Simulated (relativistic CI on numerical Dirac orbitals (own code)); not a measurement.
# Cr²⁺: L2,3 absorption with charge transfer

The numbers are computed with relativistic CI on numerical Dirac orbitals (own code) version 3 (charge-transfer multiplet model of a cubic metal-ligand cluster with up to 1 ligand holes, Slater and spin-orbit integrals from Dirac-Coulomb-Breit ions, Slater integrals scaled by 0.8), except any that are marked as measured or tabulated.

### Step 1. The system

* ion: Cr²⁺ (Cr III)
* nuclear charge: 24
* electrons: 22
* d electrons: 4
* ligand holes at most: 1
* parameters: in eV; Veg, Vt2g hoppings, tenDq and tenDqL metal and ligand splittings (negative tenDq: tetrahedral), red the scaling of hopping with a core hole
* temperature: 300 K
* widths: Lorentz 0.4 eV, Gauss 0.3 eV

### Step 2. tenDq = 0.3 eV

Settings, as recorded:

```ini
cluster ion=Cr2+ d4 ligand_holes=1 slater_scale=0.8
Delta=4.5 Udd=5.5 Upd=6.6 tenDq=0.3 tenDqL=1.3 Veg=2.65 Vt2g=-1.34 red=1
spectrum xas L2,3 T=300 lorentz=0.4 gauss=0.3
```

On the command line:

```console
> python run_levels.py task.json out
```

One command runs all members of the session, one after another, from task.json.

**Question.** How long does this run take on 1 thread of AMD EPYC 7R13, shared host, and how much memory does it need?

About 3.8 s, with a peak of 0.21 GiB.
